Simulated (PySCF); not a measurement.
# C3H6AlBrO: core binding energies at several levels of theory, part 2 of 4

PySCF 2.14.0. Atoms count from 0.

**4. Core-electron binding energies: PBE0, X2C**

What the job is given:

```
{"job": {"kind": "xps", "xc": "PBE0"}, "charge": 0, "multiplicity": 1}
C     -2.366474     0.332642     0.097915
O     -1.321698    -0.421089     0.663674
C     -0.074228    -0.092153     0.320683
C      1.007411    -0.789116     0.726816
Al     2.791299    -0.290728     0.273185
Br     3.080361     1.580755    -0.982020
H     -3.300554    -0.021569     0.551709
H     -2.424737     0.185846    -0.994176
H     -2.253875     1.409441     0.311271
H      0.011428     0.799524    -0.320893
H      0.792856    -1.665380     1.353148
H      4.100503    -1.057983     0.709922
```

Level: delta-SCF UKS PBE0, pcX-2 on the ionised atom, pcseg-1 elsewhere, spin-free X2C.

Output:

```text
ground state, core basis on atom 0 (C), 162 functions
  cycle   1  E = -3034.03360170  |g| = 5.38e-01
  cycle   2  E = -3033.99099190  |g| = 7.04e-01
  cycle   3  E = -3034.10077821  |g| = 8.44e-02
  cycle   4  E = -3034.10195740  |g| = 3.44e-02
  cycle   5  E = -3034.10219557  |g| = 1.32e-02
  cycle   6  E = -3034.10223901  |g| = 3.47e-03
  cycle   7  E = -3034.10224021  |g| = 6.99e-04
  cycle   8  E = -3034.10224125  |g| = 1.87e-04
  E(ground) = -3034.10591152 Eh
hole in C 1s of atom 0
  cycle   1  E = -3022.81505017  |g| = 1.50e+00
  cycle   2  E = -3020.34407553  |g| = 2.30e+00
  cycle   3  E = -3022.90745500  |g| = 9.42e-01
  cycle   4  E = -3023.29211797  |g| = 4.07e-01
  cycle   5  E = -3023.35638877  |g| = 1.05e-01
  cycle   6  E = -3023.36041156  |g| = 5.00e-02
  cycle   7  E = -3023.36168064  |g| = 1.37e-02
  cycle   8  E = -3023.36177779  |g| = 3.95e-03
  cycle   9  E = -3023.36178929  |g| = 1.50e-03
  cycle  10  E = -3023.36179088  |g| = 5.95e-04
  cycle  11  E = -3023.36179168  |g| = 2.48e-04
  E(ion) = -3023.36555707 Eh   <S^2> = 0.7649   hole on atom = 1.000   binding energy = 292.260 eV
ground state, core basis on atom 1 (O), 162 functions
  cycle   1  E = -3034.13073550  |g| = 9.12e-02
  cycle   2  E = -3034.13050105  |g| = 4.45e-02
  cycle   3  E = -3034.13037879  |g| = 5.05e-02
  cycle   4  E = -3034.13086576  |g| = 4.30e-03
  cycle   5  E = -3034.13087203  |g| = 5.60e-04
  cycle   6  E = -3034.13087178  |g| = 1.83e-04
  E(ground) = -3034.13477501 Eh
hole in O 1s of atom 1
  cycle   1  E = -3013.50601839  |g| = 2.24e+00
  cycle   2  E = -3011.28166738  |g| = 2.79e+00
  cycle   3  E = -3013.98850927  |g| = 7.70e-01
  cycle   4  E = -3014.24463597  |g| = 4.35e-01
  cycle   5  E = -3014.32329682  |g| = 1.80e-01
  cycle   6  E = -3014.33938386  |g| = 4.23e-02
  cycle   7  E = -3014.34016801  |g| = 7.32e-03
  cycle   8  E = -3014.34020072  |g| = 2.12e-03
  cycle   9  E = -3014.34020301  |g| = 8.65e-04
  cycle  10  E = -3014.34020624  |g| = 3.41e-04
  E(ion) = -3014.34416043 Eh   <S^2> = 0.7586   hole on atom = 1.000   binding energy = 538.530 eV
ground state, core basis on atom 2 (C), 162 functions
  cycle   1  E = -3034.10422447  |g| = 7.90e-02
  cycle   2  E = -3034.10338251  |g| = 8.72e-02
  cycle   3  E = -3034.10467087  |g| = 2.28e-02
  cycle   4  E = -3034.10475405  |g| = 8.80e-03
  cycle   5  E = -3034.10477167  |g| = 5.23e-04
  cycle   6  E = -3034.10477228  |g| = 1.57e-04
  E(ground) = -3034.10859208 Eh
hole in C 1s of atom 2
  cycle   1  E = -3022.80607066  |g| = 1.52e+00
  cycle   2  E = -3020.79249041  |g| = 2.28e+00
  cycle   3  E = -3023.21573230  |g| = 4.89e-01
  cycle   4  E = -3023.33260038  |g| = 2.96e-01
  cycle   5  E = -3023.36621170  |g| = 1.69e-01
  cycle   6  E = -3023.37930652  |g| = 5.65e-02
  cycle   7  E = -3023.38056606  |g| = 1.32e-02
  cycle   8  E = -3023.38074696  |g| = 5.19e-03
  cycle   9  E = -3023.38084383  |g| = 3.82e-03
  cycle  10  E = -3023.38093846  |g| = 2.60e-03
  cycle  11  E = -3023.38098163  |g| = 1.08e-03
  cycle  12  E = -3023.38098613  |g| = 2.73e-04
  E(ion) = -3023.38485725 Eh   <S^2> = 0.8201   hole on atom = 1.000   binding energy = 291.808 eV
ground state, core basis on atom 3 (C), 162 functions
  cycle   1  E = -3034.10337278  |g| = 6.02e-02
  cycle   2  E = -3034.10321094  |g| = 3.18e-02
  cycle   3  E = -3034.10318610  |g| = 3.33e-02
  cycle   4  E = -3034.10346841  |g| = 4.02e-03
  cycle   5  E = -3034.10347327  |g| = 4.14e-04
  E(ground) = -3034.10731259 Eh
hole in C 1s of atom 3
  cycle   1  E = -3022.90112457  |g| = 1.52e+00
  cycle   2  E = -3022.25905285  |g| = 1.80e+00
  cycle   3  E = -3023.40067075  |g| = 4.55e-01
  cycle   4  E = -3023.44807854  |g| = 3.24e-01
  cycle   5  E = -3023.48793825  |g| = 5.55e-02
  cycle   6  E = -3023.48910417  |g| = 1.64e-02
  cycle   7  E = -3023.48926540  |g| = 3.65e-03
  cycle   8  E = -3023.48927991  |g| = 1.93e-03
  cycle   9  E = -3023.48928577  |g| = 9.38e-04
  cycle  10  E = -3023.48928908  |g| = 2.95e-04
  E(ion) = -3023.49312367 Eh   <S^2> = 0.7715   hole on atom = 1.000   binding energy = 288.827 eV
ground state, core basis on atom 4 (Al), 173 functions
  cycle   1  E = -3034.14595177  |g| = 1.77e-01
  cycle   2  E = -3034.14595737  |g| = 2.88e-02
  cycle   3  E = -3034.14588775  |g| = 3.05e-02
  cycle   4  E = -3034.14610474  |g| = 7.29e-03
  cycle   5  E = -3034.14611550  |g| = 1.43e-03
  cycle   6  E = -3034.14611565  |g| = 1.43e-04
  E(ground) = -3034.14922164 Eh
hole in Al 1s of atom 4
  cycle   1  E = -2975.59945653  |g| = 4.02e+00
  cycle   2  E = -2975.36896737  |g| = 2.10e+00
  cycle   3  E = -2975.89825026  |g| = 1.09e+00
  cycle   4  E = -2976.55071617  |g| = 4.21e-01
  cycle   5  E = -2976.60646447  |g| = 2.04e-01
  cycle   6  E = -2976.62795718  |g| = 4.76e-02
  cycle   7  E = -2976.62901714  |g| = 1.91e-02
  cycle   8  E = -2976.62919987  |g| = 3.46e-03
  cycle   9  E = -2976.62920908  |g| = 1.08e-03
  cycle  10  E = -2976.62920867  |g| = 4.24e-04
  E(ion) = -2976.63233660 Eh   <S^2> = 0.7528   hole on atom = 1.000   binding energy = 1565.114 eV
hole in Al 2p of atom 4
  cycle   1  E = -3030.89892935  |g| = 1.08e+00
  cycle   2  E = -3030.56650453  |g| = 1.12e+00
  cycle   3  E = -3031.04033777  |g| = 5.01e-01
  cycle   4  E = -3031.18007857  |g| = 1.14e-01
  cycle   5  E = -3031.18247791  |g| = 7.75e-02
  cycle   6  E = -3031.18568733  |g| = 1.68e-02
  cycle   7  E = -3031.18583995  |g| = 5.60e-03
  cycle   8  E = -3031.18586380  |g| = 1.28e-03
  cycle   9  E = -3031.18587039  |g| = 7.17e-04
  cycle  10  E = -3031.18587165  |g| = 4.23e-04
  E(ion) = -3031.18902813 Eh   <S^2> = 0.7622   hole on atom = 1.003   binding energy = 80.551 eV
  2p3/2 = 80.277 eV   2p1/2 = 80.726 eV
```

Wall time 75 s (1 thread of Arm Neoverse V1, shared host); peak memory 0.75 GiB.

Binding energies by hole, beside the orbital energy of the ground state; the difference holds orbital relaxation and, for a density functional, its self-interaction error:

```
       hole  stands for                                    environment  ΔSCF (eV; 2p as the shell's mean)  −ε (eV)   ⟨S²⟩
  C1s on C0          C0                      methyl carbon bonded to O                             292.26    280.2  0.765
  O1s on O1          O1                                   ether oxygen                             538.53    524.4  0.759
  C1s on C2          C2                   alkene carbon bearing oxygen                             291.81    280.5  0.820
  C1s on C3          C3  β carbon of an enol-ether or enamine type C=C                             288.83    277.8  0.771
Al1s on Al4         Al4                   aluminium bonded to C, Br, H                            1565.11   1531.2  0.753
Al2p on Al4         Al4                   aluminium bonded to C, Br, H                              80.43     74.0  0.762
```

With the spin-orbit splitting: Al4 2p3/2 80.28, 2p1/2 80.73 eV. The table gives each 2p level as the mean over the whole 2p shell (two parts 2p3/2, one part 2p1/2), which differs a little from the single hole in the log.

**5. Core-electron binding energies: PBE, X2C**

The job, as its differences from that of step 4:

```diff
@@ -1,2 +1,2 @@
-{"job": {"kind": "xps", "xc": "PBE0"}, "charge": 0, "multiplicity": 1}
+{"job": {"kind": "xps", "xc": "PBE"}, "charge": 0, "multiplicity": 1}
 C     -2.366474     0.332642     0.097915
```

With the program's defaults for keys left out, this is: delta-SCF UKS PBE, pcX-2 on the ionised atom, pcseg-1 elsewhere, spin-free X2C.

Output:

```text
ground state, core basis on atom 0 (C), 162 functions
  cycle   1  E = -3033.88079362  |g| = 6.54e-01
  cycle   2  E = -3033.58180901  |g| = 1.27e+00
  cycle   3  E = -3033.97248289  |g| = 2.54e-01
  cycle   4  E = -3033.98412903  |g| = 1.34e-01
  cycle   5  E = -3033.98836203  |g| = 4.06e-02
  cycle   6  E = -3033.98878565  |g| = 1.36e-02
  cycle   7  E = -3033.98885599  |g| = 2.23e-03
  cycle   8  E = -3033.98885177  |g| = 7.84e-04
  cycle   9  E = -3033.98885419  |g| = 2.64e-04
  E(ground) = -3033.99388791 Eh
hole in C 1s of atom 0
  cycle   1  E = -3022.71447720  |g| = 1.51e+00
  cycle   2  E = -3010.34995730  |g| = 3.71e+00
  cycle   3  E = -3021.41197152  |g| = 1.56e+00
  cycle   4  E = -3022.91593989  |g| = 9.10e-01
  cycle   5  E = -3023.16404869  |g| = 3.76e-01
  cycle   6  E = -3023.24908777  |g| = 1.49e-01
  cycle   7  E = -3023.25082140  |g| = 1.48e-01
  cycle   8  E = -3023.26372129  |g| = 3.03e-02
  cycle   9  E = -3023.26421890  |g| = 1.10e-02
  cycle  10  E = -3023.26429996  |g| = 2.62e-03
  cycle  11  E = -3023.26430452  |g| = 1.25e-03
  cycle  12  E = -3023.26430398  |g| = 2.95e-04
  E(ion) = -3023.26945072 Eh   <S^2> = 0.7623   hole on atom = 1.000   binding energy = 291.827 eV
ground state, core basis on atom 1 (O), 162 functions
  cycle   1  E = -3034.01603413  |g| = 1.14e-01
  cycle   2  E = -3034.01475988  |g| = 8.58e-02
  cycle   3  E = -3034.01354675  |g| = 1.12e-01
  cycle   4  E = -3034.01617506  |g| = 1.66e-02
  cycle   5  E = -3034.01624841  |g| = 1.27e-03
  cycle   6  E = -3034.01624949  |g| = 6.99e-04
  cycle   7  E = -3034.01624763  |g| = 1.40e-04
  E(ground) = -3034.02158082 Eh
hole in O 1s of atom 1
  cycle   1  E = -3013.39768737  |g| = 2.26e+00
  cycle   2  E = -3005.91101067  |g| = 3.71e+00
  cycle   3  E = -3008.50873625  |g| = 2.23e+00
  cycle   4  E = -3013.58905430  |g| = 8.70e-01
  cycle   5  E = -3013.88098604  |g| = 7.04e-01
  cycle   6  E = -3014.17920304  |g| = 2.84e-01
  cycle   7  E = -3014.21615234  |g| = 1.77e-01
  cycle   8  E = -3014.23237133  |g| = 6.18e-02
  cycle   9  E = -3014.23423449  |g| = 1.77e-02
  cycle  10  E = -3014.23442643  |g| = 5.66e-03
  cycle  11  E = -3014.23444820  |g| = 1.17e-03
  cycle  12  E = -3014.23444973  |g| = 4.62e-04
  E(ion) = -3014.23983749 Eh   <S^2> = 0.7569   hole on atom = 1.000   binding energy = 538.289 eV
ground state, core basis on atom 2 (C), 162 functions
  cycle   1  E = -3033.99034155  |g| = 9.18e-02
  cycle   2  E = -3033.98786884  |g| = 1.28e-01
  cycle   3  E = -3033.99055534  |g| = 4.52e-02
  cycle   4  E = -3033.99074019  |g| = 2.86e-02
  cycle   5  E = -3033.99097194  |g| = 1.60e-03
  cycle   6  E = -3033.99097242  |g| = 6.51e-04
  cycle   7  E = -3033.99097190  |g| = 1.14e-04
  E(ground) = -3033.99619009 Eh
hole in C 1s of atom 2
  cycle   1  E = -3022.71109770  |g| = 1.53e+00
  cycle   2  E = -3016.04244795  |g| = 3.34e+00
  cycle   3  E = -3021.58955722  |g| = 1.55e+00
  cycle   4  E = -3022.98756060  |g| = 8.22e-01
  cycle   5  E = -3022.29563920  |g| = 1.01e+00
  cycle   6  E = -3023.25438341  |g| = 1.99e-01
  cycle   7  E = -3023.24335311  |g| = 2.66e-01
  cycle   8  E = -3023.28446515  |g| = 4.85e-02
  cycle   9  E = -3023.28561571  |g| = 2.85e-02
  cycle  10  E = -3023.28613011  |g| = 4.73e-03
  cycle  11  E = -3023.28615021  |g| = 1.57e-03
  cycle  12  E = -3023.28615299  |g| = 7.56e-04
  cycle  13  E = -3023.28615374  |g| = 4.23e-04
  E(ion) = -3023.29142621 Eh   <S^2> = 0.7778   hole on atom = 1.000   binding energy = 291.291 eV
ground state, core basis on atom 3 (C), 162 functions
  cycle   1  E = -3033.98960335  |g| = 7.45e-02
  cycle   2  E = -3033.98895546  |g| = 5.33e-02
  cycle   3  E = -3033.98830851  |g| = 7.13e-02
  cycle   4  E = -3033.98968506  |g| = 1.50e-02
  cycle   5  E = -3033.98973095  |g| = 1.20e-03
  cycle   6  E = -3033.98973109  |g| = 3.02e-04
  E(ground) = -3033.99498483 Eh
hole in C 1s of atom 3
  cycle   1  E = -3022.79934641  |g| = 1.53e+00
  cycle   2  E = -3021.24088106  |g| = 2.30e+00
  cycle   3  E = -3023.17906615  |g| = 6.83e-01
  cycle   4  E = -3023.22538709  |g| = 6.36e-01
  cycle   5  E = -3023.38163288  |g| = 1.23e-01
  cycle   6  E = -3023.38729917  |g| = 5.27e-02
  cycle   7  E = -3023.38910512  |g| = 1.06e-02
  cycle   8  E = -3023.38916556  |g| = 4.45e-03
  cycle   9  E = -3023.38917418  |g| = 9.67e-04
  cycle  10  E = -3023.38917365  |g| = 3.93e-04
  E(ion) = -3023.39441796 Eh   <S^2> = 0.7661   hole on atom = 1.000   binding energy = 288.456 eV
ground state, core basis on atom 4 (Al), 173 functions
  cycle   1  E = -3034.03277760  |g| = 2.27e-01
  cycle   2  E = -3034.03266402  |g| = 4.41e-02
  cycle   3  E = -3034.03220126  |g| = 5.60e-02
  cycle   4  E = -3034.03288122  |g| = 2.01e-02
  cycle   5  E = -3034.03298002  |g| = 6.05e-03
  cycle   6  E = -3034.03299149  |g| = 6.84e-04
  cycle   7  E = -3034.03299280  |g| = 2.34e-04
  E(ground) = -3034.03728370 Eh
hole in Al 1s of atom 4
  cycle   1  E = -2975.51715052  |g| = 4.04e+00
  cycle   2  E = -2974.22858523  |g| = 2.64e+00
  cycle   3  E = -2971.47777004  |g| = 2.47e+00
  cycle   4  E = -2976.30811610  |g| = 6.67e-01
  cycle   5  E = -2976.32416513  |g| = 6.06e-01
  cycle   6  E = -2976.52945374  |g| = 2.04e-01
  cycle   7  E = -2976.55497130  |g| = 7.35e-02
  cycle   8  E = -2976.55791775  |g| = 2.70e-02
  cycle   9  E = -2976.55840959  |g| = 1.23e-02
  cycle  10  E = -2976.55847834  |g| = 3.67e-03
  cycle  11  E = -2976.55848896  |g| = 1.17e-03
  cycle  12  E = -2976.55848913  |g| = 4.67e-04
  E(ion) = -2976.56281460 Eh   <S^2> = 0.7523   hole on atom = 1.000   binding energy = 1563.960 eV
hole in Al 2p of atom 4
  cycle   1  E = -3030.79459860  |g| = 1.08e+00
  cycle   2  E = -3029.61744461  |g| = 1.61e+00
  cycle   3  E = -3030.70204449  |g| = 8.27e-01
  cycle   4  E = -3031.06235112  |g| = 2.09e-01
  cycle   5  E = -3031.05640039  |g| = 2.19e-01
  cycle   6  E = -3031.08431810  |g| = 6.58e-02
  cycle   7  E = -3031.08678937  |g| = 2.36e-02
  cycle   8  E = -3031.08719539  |g| = 6.44e-03
  cycle   9  E = -3031.08722900  |g| = 2.40e-03
  cycle  10  E = -3031.08723378  |g| = 7.32e-04
  cycle  11  E = -3031.08723315  |g| = 3.62e-04
  E(ion) = -3031.09159348 Eh   <S^2> = 0.7589   hole on atom = 1.003   binding energy = 80.156 eV
  2p3/2 = 79.856 eV   2p1/2 = 80.323 eV
```

It took 30 s on 1 thread of Arm Neoverse V1, shared host; peak memory 0.66 GiB.

Binding energies by hole, beside the orbital energy of the ground state; the difference holds orbital relaxation and, for a density functional, its self-interaction error:

| hole | stands for | environment | ΔSCF (eV; 2p as the shell's mean) | −ε (eV) | ⟨S²⟩ |
| --- | --- | --- | --- | --- | --- |
| C1s on C0 | C0 | methyl carbon bonded to O | 291.83 | 270.9 | 0.762 |
| O1s on O1 | O1 | ether oxygen | 538.29 | 512.1 | 0.757 |
| C1s on C2 | C2 | alkene carbon bearing oxygen | 291.29 | 271.1 | 0.778 |
| C1s on C3 | C3 | β carbon of an enol-ether or enamine type C=C | 288.46 | 268.6 | 0.766 |
| Al1s on Al4 | Al4 | aluminium bonded to C, Br, H | 1563.96 | 1509.8 | 0.752 |
| Al2p on Al4 | Al4 | aluminium bonded to C, Br, H | 80.01 | 69.0 | 0.759 |

With the spin-orbit splitting: Al4 2p3/2 79.86, 2p1/2 80.32 eV. The table gives each 2p level as the mean over the whole 2p shell (two parts 2p3/2, one part 2p1/2), which differs a little from the single hole in the log.

(Part 2 of 4 ends here.)
